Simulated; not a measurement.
Runs of the program on TaO2. The structure is trigonal, space group R-3m (No. 166). The conventional cell has a = 3.056 Å, b = 3.056 Å, c = 13.860 Å, α = 90.00°, β = 90.00°, γ = 120.00°. Ta (site symmetry -3m) is surrounded by 6 O at 2.09 Å. Around O (site symmetry 3m) lie 3 Ta at 2.09 Å. The cell was built by a generator and needn't be a form met in nature.

```tsv
level	spin	U	fixed moment (μB)	gap on the mesh (eV)	pressure (GPa)	moment (μB)	largest force (eV/Å)
LDA+U	non-collinear, random start	Ta d U = 8 eV	-	1.76	2.2	1.00	(b)
PBE+U	collinear, ferromagnetic start	Ta d U = 5 eV	-	0.63	8.9	1.00	1.00
LDA+U	collinear, ferromagnetic start	Ta d U = 8 eV	2	-	(d)	2.00	0.34
LDA+U	collinear, ferromagnetic start	Ta d U = 2 eV	2	-	-0.8	2.00	(c)
PBE+U	collinear, program default start	Ta d U = 2 eV	-	(a)	0.7	0.78	0.70
```

Alike in all rows: task single point; potentials or basis built-in PAW; cell as given; k mesh 7 × 7 × 7; cutoff (eV) 420; smearing gaussian 0.05 eV.

**Question.** Fill in the values left out.

**Answer.** (a) none; (b) 1.69; (c) 0.33; (d) 11.4.

Caveats: the magnetic or orbital state may not be the lowest; the PAW data sets come from PBE, with cores solved anew for the run's functional, which leaves a small shift of forces and pressure (some runs); odd divisions of the mesh miss points on the zone boundary, where band edges often lie, so the gap on the mesh can be too wide (some runs); spin-orbit coupling is left out, which moves the levels of the heavy elements (some runs); the total moment is fixed, so each spin has its own Fermi level (some runs); the thresholds are loose for stress (some runs); forces of over 1 eV/Å show positions far from the minimum, so gaps and moduli don't describe the material at rest (some runs).

A k mesh can miss the band edges, and the runs leave out spin-orbit coupling on Ta.

Wall-clock times with 3 atoms in the input: PBE+U single point (2 runs), 23 to 67 s each; LDA+U single point (3 runs), 37 s to 1.7 min each. They ran on 2 threads of Arm Neoverse V1. Launch command: `dft run input.yaml --threads 2 --pin off --max-ram 5632MiB --backend cpu --events-out ev --progress --plain --runs-dir out`. This isn't a like-for-like benchmark. The hosts were shared with other jobs. The program was a development build.
